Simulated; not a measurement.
**CH₅FN₂SSi: ring puckering**

Computed with an electronic-structure code. Level: RHF/def2-SVP.

**1. Starting geometry**

SMILES `NC1N[SiH](F)S1`, 11 atoms, charge 0, spin multiplicity 1.

Atoms are counted from 1 here; the program's logs count them from 0.

Bond lengths: N1–C2 1.403 Å, N1–H7 1.027 Å, N1–H8 1.025 Å, C2–N3 1.444 Å, C2–S6 2.004 Å, C2–H9 1.113 Å, N3–Si4 1.732 Å, N3–H10 1.022 Å, Si4–F5 1.642 Å, Si4–S6 2.123 Å, Si4–H11 1.496 Å. Angles: C2–N1–H7 112.5°, C2–N1–H8 113.9°, H7–N1–H8 110.7°, N1–C2–N3 112.9°, N1–C2–S6 117.6°, N1–C2–H9 109.6°, N3–C2–S6 97.4°, N3–C2–H9 115.8°, S6–C2–H9 102.9°, C2–N3–Si4 103.0°, C2–N3–H10 118.4°, Si4–N3–H10 137.2°, N3–Si4–F5 114.6°, N3–Si4–S6 84.9°, N3–Si4–H11 117.8°, F5–Si4–S6 115.9°, F5–Si4–H11 102.8°, S6–Si4–H11 121.2° and more.

Geometry (Å):

```
atom     x (Å)     y (Å)     z (Å)
  N1   0.22587  -1.14246   1.51890
  C2   0.00687   0.06064   0.83021
  N3   0.81790   0.18228  -0.35888
 Si4  -0.33330   0.62916  -1.57275
  F5  -0.18735   2.17091  -2.11767
  S6  -1.77630   0.31841  -0.04684
  H7   0.07592  -1.96775   0.92683
  H8  -0.30232  -1.22326   2.39342
  H9   0.06013   0.91424   1.54213
 H10   1.83497   0.16962  -0.25760
 H11  -0.35719  -0.16898  -2.83725
```

This geometry comes from a loose relaxation at PBE in a small basis, which is not shown.

**3. Plan of the scan**

The axes are (1) ring dihedral N3–Si4–S6–C2: 11 values from −40 to 40 °; (2) dihedral H7–N1–C2–N3: 12 values from −180 to 150 °, periodic.

Energies count from the relaxed molecule at the same level. Points are written as (first, second).

(The set-up runs are not shown.)

**4. The run at (0°, −60°)**

The input, input.yaml:

```yaml
crystal:
  periodic: [false, false, false]
  atoms:
    - { symbol: "N", position_ang: [0.211727, -1.157986, 1.493771] }
    - { symbol: C, position_ang: [-0.004662, 0.064335, 0.824386] }
    - { symbol: "N", position_ang: [0.819392, 0.27627, -0.338719] }
    - { symbol: Si, position_ang: [-0.309013, 0.609043, -1.57034] }
    - { symbol: F, position_ang: [-0.212996, 2.113383, -2.12674] }
    - { symbol: S, position_ang: [-1.710409, 0.339299, -0.003424] }
    - { symbol: H, position_ang: [0.033717, -1.941524, 0.891784] }
    - { symbol: H, position_ang: [-0.315142, -1.232828, 2.344171] }
    - { symbol: H, position_ang: [0.092918, 0.881673, 1.537272] }
    - { symbol: H, position_ang: [1.811736, 0.19606, -0.244031] }
    - { symbol: H, position_ang: [-0.352068, -0.204926, -2.78763] }
basis:
  gaussian: { orbitals: def2-SVP }
hamiltonian:
  xc: hf
output:
  forces: true
relax:
  f_tol: 0.02
  max_steps: 50
  escape_saddle: false
  constraints: [{ sites: [2, 3, 5, 1] }, { sites: [6, 0, 1, 2] }]
scf:
  lower_state_search: "off"
```

The run is started by

```sh
$ dft run input.yaml --threads 1 --pin off --max-ram 2560MiB --backend cpu --events-out ev --progress --plain --runs-dir out
```

What time and memory should one allow on 1 thread of Arm Neoverse V1, shared host?

About 18 s, with a peak of 0.26 GiB.
